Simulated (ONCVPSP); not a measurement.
**Pseudopotential generation for Zn: ONCV, PBEsol**

Aim: build the potential from the settings below, then test how well it stands in for the atom: other configurations, scattering, ghost states and the plane-wave cutoff that it needs.

The numbers are computed with ONCVPSP 4.0.1.1 (patched build) (PBEsol, scalar-relativistic, spin-unpolarised reference atom).

### 1 The atom and the settings

The settings as typed:

```json
{
 "element": "zinc (Zn, Z = 30)",
 "type": "optimised norm-conserving Vanderbilt (ONCV)",
 "frozen core": "[Ne] 3s2",
 "valence charge": "18",
 "reference configuration": "3p6 3d10 4s2",
 "partial waves": "4s: rc 1.95 bohr, ncon 5, nbas 10, qcut 3.8 1/bohr, 2 projectors, debl 3.7 Ha; 3p: rc 1.10 bohr, ncon 4, nbas 9, qcut 10.5 1/bohr, 2 projectors, debl 3.5 Ha; 3d: rc 1.05 bohr, ncon 5, nbas 10, qcut 12.1 1/bohr, 2 projectors, debl 3.7 Ha",
 "local potential": "polynomial inside 0.75 bohr (lpopt 4, dvloc0 0 Ha)",
 "core correction": "Teter function, fcfact 1.75, rcfact 1.65"
}
```

### 2 Generating the potential

The input, Zn.dat:

```
# ATOM AND REFERENCE CONFIGURATION
# atsym  z   nc   nv     iexc    psfile
  Zn 30.00    4    3  -116133      upf
#
#   n    l    f
    1    0    2.00
    2    0    2.00
    2    1    6.00
    3    0    2.00
    3    1    6.00
    3    2   10.00
    4    0    2.00
#
# PSEUDOPOTENTIAL AND OPTIMIZATION
# lmax
    2
#
#   l,   rc,      ep,       ncon, nbas, qcut
    0    1.95    0.00    5   10    3.80
    1    1.10    0.00    4    9   10.50
    2    1.05    0.00    5   10   12.10
#
# LOCAL POTENTIAL
# lloc, lpopt,  rc(5),   dvloc0
    4    4    0.75    0.00
#
# VANDERBILT-KLEINMAN-BYLANDER PROJECTORs
# l, nproj, debl
    0    2    3.70
    1    2    3.50
    2    2    3.70
#
# MODEL CORE CHARGE
# icmod, fcfact, rcfact
    3    1.75    1.65
#
# LOG DERIVATIVE ANALYSIS
# epsh1, epsh2, depsh
   -5.00    5.00    0.04
#
# OUTPUT GRID
# rlmax, drl
    6.00    0.01
#
# TEST CONFIGURATIONS
# ncnf
    4
# nvcnf
#   n    l    f
    3
    3    1    6.00
    3    2   10.00
    4    0    1.00
#
    3
    3    1    6.00
    3    2   10.00
    4    0    0.00
#
    3
    3    1    6.00
    3    2    9.00
    4    0    0.00
#
    3
    3    1    6.00
    3    2   10.00
    4    0    1.50
#
```

The run is started by

```sh
$ oncvpsp.x < Zn.dat > Zn.out
```

What the program wrote to Zn.out (without the consistency checks and plot data):

```text
ONCVPSP  (Optimized Norm-Conservinng Vanderbilt PSeudopotential)
scalar-relativistic version 4.0.1.1, modified

#   n    l    f        energy (Ha)
    1    0    2.00    -3.4975222E+02
    2    0    2.00    -4.2529183E+01
    2    1    6.00    -3.6876660E+01
    3    0    2.00    -4.7378355E+00
    3    1    6.00    -3.0596018E+00
    3    2   10.00    -3.7369768E-01
    4    0    2.00    -2.2043144E-01

Reference configufation results
  iterations    29
  all-electron total energy (Ha)   -1.79460084D+03

Begin loop to  construct optimized pseudo wave functions
and semi-local pseudopoentials for all angular momenta

   Wellstate for l =  0  n =  6
     eigenvalue =   3.4796
     asymptotic potential =   3.9796
     half-point radius =  3.2064

Calculating optimized projector #   1

 for l=   0

    Fraction of norm inside rc  0.280875
    Optimizing pswf for qcut=   3.80 a_B^-1,  ecut=   7.21 Ha
    Residual kinetic energy error=  3.18D-04 Ha

    Energy error per electron        Cutoff
         Ha          eV             Ha
         0.01000     0.27211        3.88
         0.00100     0.02721        6.17
         0.00010     0.00272       12.45
         0.00001     0.00027       58.19

Calculating optimized projector #   2

 for l=   0

    Fraction of norm inside rc  0.135122
    Optimizing pswf for qcut=   3.80 a_B^-1,  ecut=   7.21 Ha
    Residual kinetic energy error=  4.39D-02 Ha

    Energy error per electron        Cutoff
         Ha          eV             Ha
         0.01000     0.27211        9.32
         0.00100     0.02721       16.90
         0.00010     0.00272       49.21
         0.00001     0.00027       78.72

   Wellstate for l =  1  n =  4
     eigenvalue =   0.4404
     asymptotic potential =   0.9404
     half-point radius =  2.4538

Calculating optimized projector #   1

 for l=   1

    Fraction of norm inside rc  0.901101
    Optimizing pswf for qcut=  10.49 a_B^-1,  ecut=  55.04 Ha
    Residual kinetic energy error=  3.92D-05 Ha

    Energy error per electron        Cutoff
         Ha          eV             Ha
         0.01000     0.27211       37.10
         0.00100     0.02721       45.19
         0.00010     0.00272       52.09
         0.00001     0.00027      108.40

Calculating optimized projector #   2

 for l=   1

    Fraction of norm inside rc  0.053992
    Optimizing pswf for qcut=  10.49 a_B^-1,  ecut=  55.04 Ha
    Residual kinetic energy error=  1.00D-05 Ha

    Energy error per electron        Cutoff
         Ha          eV             Ha
         0.01000     0.27211       29.77
         0.00100     0.02721       40.11
         0.00010     0.00272       48.16
         0.00001     0.00027       55.04

   Wellstate for l =  2  n =  5
     eigenvalue =   3.3263
     asymptotic potential =   3.8263
     half-point radius =  2.6519

Calculating optimized projector #   1

 for l=   2

    Fraction of norm inside rc  0.703669
    Optimizing pswf for qcut=  12.12 a_B^-1,  ecut=  73.44 Ha
    Residual kinetic energy error=  2.45D-03 Ha

    Energy error per electron        Cutoff
         Ha          eV             Ha
         0.01000     0.27211       65.26
         0.00100     0.02721      116.38
         0.00010     0.00272      324.82
         0.00001     0.00027      362.68

Calculating optimized projector #   2

 for l=   2

    Fraction of norm inside rc  0.063023
    Optimizing pswf for qcut=  12.12 a_B^-1,  ecut=  73.44 Ha
    Residual kinetic energy error=  2.30D-03 Ha

    Energy error per electron        Cutoff
         Ha          eV             Ha
         0.01000     0.27211       64.10
         0.00100     0.02721       80.79
         0.00010     0.00272      251.30
         0.00001     0.00027      399.04

Construct Vanderbilt / Kleinmman-Bylander projectors

B matrix Hermiticity error, ll=   0
   1   2   -1.8162E-04

  Orthonormal projector coefficients  1.1158E+01  9.9246E-01

B matrix Hermiticity error, ll=   1
   1   2    5.2873E-04

  Orthonormal projector coefficients -6.8422E+00  2.6106E+00

B matrix Hermiticity error, ll=   2
   1   2   -4.7020E-04

  Orthonormal projector coefficients -1.4795E+01 -5.5267E+00

Model core correction analysis
  based on d2Exc/dn_idn_j

d2excae - all-electron derivatives

   -3.898227D-02   -2.963620D-02   -2.152193D-03
   -2.963638D-02   -2.745683D-02   -6.310749D-03
   -2.152084D-03   -6.309394D-03   -3.382482D-02

d2excps - pseudofunction derivatives with no core correction

   -4.463411D-02   -3.579472D-02   -1.727742D-03
   -3.579497D-02   -3.168855D-02   -6.215955D-03
   -1.727625D-03   -6.214584D-03   -3.392031D-02

rms 2nd derivative error    3.743047E-03

rmatch, rhocmatch    0.3528   72.4379

Teter function model core charge with specified parameters

d2excps - pseudofunction derivatives with core correction

   -4.087809D-02   -3.370847D-02   -1.722211D-03
   -3.370863D-02   -3.024557D-02   -6.212656D-03
   -1.722093D-03   -6.211286D-03   -3.392032D-02

rms 2nd derivative error    2.234477E-03

Pseudoatom total energy -172.486115

Diagnostic tests using Vanderbilt-Kleinman-Bylander pseudopotentials
  1 or more projectors used as specified by nproj input data

   l    rcore       rmatch      e in        delta e   norm test  slope test

   0   1.9521318   2.0114027  -0.2204314  -0.0000006   1.0000278   0.9999967
   0   1.9521318   2.0114027   3.4795686   0.0000467   1.0001957   1.0001957

   1   1.1058621   1.1394384  -3.0596018  -0.0001873   1.0002814   1.0002520
   1   1.1058621   1.1394384   0.4403982  -0.0005389   1.0004279   1.0004279

   2   1.0541857   1.0861931  -0.3736977  -0.0000077   1.0001495   1.0001619
   2   1.0541857   1.0861931   3.3263023   0.0000785   1.0003866   1.0003866

 Testing for bound ghosts
   n   l    E NL Schr. Eq   E Basis Diag.   E Cutoff

       0                       -1.837333    116.88  WARNING - GHOST(-)
   1   0       -0.220432       -0.210638    116.88

   2   1       -3.059789       -3.059752    324.00

   3   2       -0.373705       -0.363494    498.67

 Testing for highly-localized positive-energy ghosts
       l    <radius>/rc     E Basis Diag.   E Cutoff

Test configuration 0

   n   l     f        eae           eps        diff
   1   0  2.0000 -349.75222059
   2   0  2.0000  -42.52918286
   2   1  6.0000  -36.87665973
   3   0  2.0000   -4.73783554
   3   1  6.0000   -3.05960177   -3.05978908   -1.87D-04
   3   2 10.0000   -0.37369768   -0.37370535   -7.67D-06
   4   0  2.0000   -0.22043144   -0.22043208   -6.34D-07

    Total energies and differences
      AE_ref= -1.79460084D+03  AE_tst= -1.79460084D+03  dif=  0.00D+00
      PS_ref= -1.72486115D+02  PS_tst= -1.72486115D+02  dif= -2.84D-13
      PSP excitation error=  2.84D-13

Test configuration 1

   n   l     f        eae           eps        diff
   1   0  2.0000 -350.10909878
   2   0  2.0000  -42.87852933
   2   1  6.0000  -37.22663779
   3   0  2.0000   -5.09328912
   3   1  6.0000   -3.41559161   -3.41336749    2.22D-03
   3   2 10.0000   -0.72736627   -0.72612801    1.24D-03
   4   0  1.0000   -0.51395943   -0.51454110   -5.82D-04

    Total energies and differences
      AE_ref= -1.79460084D+03  AE_tst= -1.79423701D+03  dif=  3.64D-01
      PS_ref= -1.72486115D+02  PS_tst= -1.72122014D+02  dif=  3.64D-01
      PSP excitation error= -2.73D-04

Test configuration 2

   n   l     f        eae           eps        diff
   1   0  2.0000 -350.52298413
   2   0  2.0000  -43.28058947
   2   1  6.0000  -37.62968109
   3   0  2.0000   -5.50350710
   3   1  6.0000   -3.82627288   -3.82024875    6.02D-03
   3   2 10.0000   -1.13319042   -1.12994485    3.25D-03

    Total energies and differences
      AE_ref= -1.79460084D+03  AE_tst= -1.79356270D+03  dif=  1.04D+00
      PS_ref= -1.72486115D+02  PS_tst= -1.71446489D+02  dif=  1.04D+00
      PSP excitation error= -1.48D-03

Test configuration 3

   n   l     f        eae           eps        diff
   1   0  2.0000 -351.31403572
   2   0  2.0000  -44.09095770
   2   1  6.0000  -38.43814232
   3   0  2.0000   -6.27376670
   3   1  6.0000   -4.58887715   -4.58314584    5.73D-03
   3   2  9.0000   -1.86279921   -1.85737883    5.42D-03

    Total energies and differences
      AE_ref= -1.79460084D+03  AE_tst= -1.79207401D+03  dif=  2.53D+00
      PS_ref= -1.72486115D+02  PS_tst= -1.69961963D+02  dif=  2.52D+00
      PSP excitation error=  2.67D-03

Test configuration 4

   n   l     f        eae           eps        diff
   1   0  2.0000 -349.92255685
   2   0  2.0000  -42.69628650
   2   1  6.0000  -37.04403479
   3   0  2.0000   -4.90771314
   3   1  6.0000   -3.22974118   -3.22887662    8.65D-04
   3   2 10.0000   -0.54294810   -0.54240703    5.41D-04
   4   0  1.5000   -0.36220640   -0.36241517   -2.09D-04

    Total energies and differences
      AE_ref= -1.79460084D+03  AE_tst= -1.79445567D+03  dif=  1.45D-01
      PS_ref= -1.72486115D+02  PS_tst= -1.72340888D+02  dif=  1.45D-01
      PSP excitation error= -6.00D-05
```

It took 3.4 s on 1 thread of Intel Xeon 6975P-C, shared host.

Partial waves on a coarse radial grid (AE all-electron, PS pseudo):

```
r (bohr)   3d AE   3d PS    3p AE   3p PS
   0.098  0.1175  0.0248  -0.6457  0.0921
   0.195  0.4283  0.1662  -0.3868  0.3344
   0.292  0.7251  0.4477   0.3084  0.6526
   0.390  0.9224  0.7926   0.8792  0.9584
   0.488  1.0165  1.0568   1.1860  1.1724
   0.585  1.0342  1.1620   1.2754  1.2593
   0.682  1.0054  1.1217   1.2308  1.2310
   0.780  0.9506  1.0000   1.1151  1.1218
   0.878  0.8838  0.8907   0.9716  0.9754
   0.975  0.8141  0.8141   0.8266  0.8270
   1.072  0.7453  0.7452   0.6911  0.6909
   1.170  0.6791  0.6790   0.5696  0.5694
   1.268  0.6173  0.6172   0.4651  0.4649
   1.365  0.5611  0.5610   0.3780  0.3779
   1.463  0.5092  0.5091   0.3049  0.3048
   1.560  0.4626  0.4625   0.2455  0.2455
   1.658  0.4199  0.4199   0.1967  0.1966
   1.755  0.3817  0.3817   0.1574  0.1574
   1.852  0.3472  0.3471   0.1258  0.1257
   1.950  0.3156  0.3156   0.1001  0.1001
   2.047  0.2874  0.2873   0.0797  0.0797
   2.145  0.2615  0.2615   0.0633  0.0633
   2.242  0.2384  0.2384   0.0503  0.0503
   2.340  0.2172  0.2171   0.0399  0.0398
   2.438  0.1979  0.1979   0.0316  0.0315
   2.535  0.1807  0.1806   0.0250  0.0250
```

Densities times 4π (e/bohr³); a dash where the program caps the true core:

```csv
r (bohr),pseudo valence,true core,model core
0.098,5.93,–,115.9
0.292,53.48,196.9,56.04
0.488,81.57,18.36,11.4
0.682,46.67,7.281,0.6488
0.878,17.82,2.393,5.888e-05
1.072,7.509,0.6918,0.0007381
1.268,3.412,0.1865,0.0001207
1.463,1.739,0.04955,2.891e-07
1.658,0.9936,0.0131,5.298e-06
1.852,0.6227,0.00348,0
2.047,0.4147,0.0009232,0
2.242,0.2876,0.0002463,0
2.438,0.204,6.563e-05,0
```

### 3 The configuration tests of the same run

Energies count from the reference configuration 3p6 3d10 4s2; the error is all-electron less pseudo.

| valence configuration | charge | ΔE all-electron (eV) | error AE − PS (meV) |
| --- | --- | --- | --- |
| 3p6 3d10 4s1 | +1 | 9.900 | -7.4 |
| 3p6 3d10 4s0 | +2 | 28.249 | -40 |
| 3p6 3d9 4s0 | +3 | 68.758 | +73 |
| 3p6 3d10 4s1.5 | +0.5 | 3.950 | -1.6 |

### 4 Does it scatter like the atom?

Taken from the files of the generation run. The phase is arctan(r·R′/R) of the radial function R, unwrapped, with energies in Ha. A pole is an energy at which the radial function vanishes at the test radius. The pseudo phase is shifted by a multiple of π to meet the all-electron one at the reference energy. Levels narrower than the energy grid can be missing from the poles. The last column is the largest difference on the grid between −0.5 and +0.5 Ha.

| channel | radius (bohr) | reference (Ha) | poles AE | poles PS | window around the reference with phases within 0.05 rad (Ha) | largest difference near zero (rad) |
| --- | --- | --- | --- | --- | --- | --- |
| s | 1.98 | -0.22 | -4.72, 1.78 | -1.81, 1.78 | -1.8 to 4.7 | 0.000 |
| p | 1.12 | -3.06 | -1.93 | -1.93 | the whole range | 0.000 |
| d | 1.07 | -0.37 | 1.20 | 1.20 | the whole range | 0.000 |

Phases (rad) along the scan:

```csv
E (Ha),s AE,s PS,p AE,p PS
-4.96,1.344,1.363,0.647,0.647
-4.48,-1.777,1.347,0.233,0.233
-4.00,-1.806,1.328,-0.431,-0.431
-3.52,-1.833,1.304,-0.982,-0.982
-3.04,-1.866,1.271,-1.277,-1.278
-2.56,-1.912,1.224,-1.441,-1.441
-2.08,-1.982,1.147,-1.545,-1.545
-1.60,-2.102,-2.093,-1.620,-1.620
-1.12,-2.354,-2.353,-1.680,-1.680
-0.64,-2.999,-2.999,-1.733,-1.733
-0.16,-3.922,-3.922,-1.782,-1.782
0.32,-4.352,-4.352,-1.833,-1.833
0.80,-4.535,-4.536,-1.887,-1.887
1.28,-4.638,-4.638,-1.948,-1.949
1.76,-4.710,-4.710,-2.023,-2.023
2.24,-4.770,-4.770,-2.117,-2.117
2.72,-4.831,-4.832,-2.241,-2.241
3.20,-4.908,-4.908,-2.413,-2.413
3.68,-5.029,-5.029,-2.654,-2.654
4.16,-5.293,-5.297,-2.974,-2.974
4.64,-6.119,-6.159,-3.336,-3.336
```

### 5 Convergence and ghost test

From the same output: the cutoffs (Ha) at which the residual kinetic energy of the hardest occupied pseudo-wave falls to 1 and 0.1 mHa per electron are 116 Ha and 325 Ha.

The program's own ghost test: GHOST(-) flagged for s at -50.0 eV; no localised positive-energy state flagged.

Cutoff (Ha) at which the first wave of each channel reaches a given error (Ha per electron):

```
  error     s      p      d
1.0e-02   3.9   37.1   65.3
3.2e-03   5.1   41.2   71.7
1.0e-03   6.2   45.2  116.4
3.2e-04   7.4   48.6  284.9
1.0e-04  12.4   52.1  324.8
3.2e-05  25.8   57.7  346.5
1.0e-05  58.2  108.4  362.7
```

### 6 What came out

```
                                                quantity                     value
  cutoffs for 1 and 0.1 mHa per electron, occupied waves         116 Ha and 325 Ha
                                            bound ghosts            s at -50.00 eV
                                          GHOST(+) flags        none at low energy
                            largest test error (AE − PS)  +73 meV, for 3p6 3d9 4s0
largest phase difference near zero energy, channels read                 0.000 rad
 rms error of d²Exc/dn², without and with the model core         3.74 and 2.23 mHa
```

What this shows: It has a bound ghost (s), a state that the atom doesn't have, and that rules the file out. By total energies transferability is fair: the largest error is 73 meV on 68.8 eV, for 3p6 3d9 4s0. That test lies far up in energy; among those under 40 eV, nearer to bonding, the largest error is 40 meV. It counts as very hard, with 116 Ha needed at the looser tolerance. The tighter tolerance needs 325 Ha, and converged work needs a cutoff nearer that. At the looser tolerance the 3d wave is the slowest; 3p needs 45 Ha. Near zero energy the phases of the channels with partial waves agree within 0.001 rad. All of this concerns the isolated atom, not yet a solid.
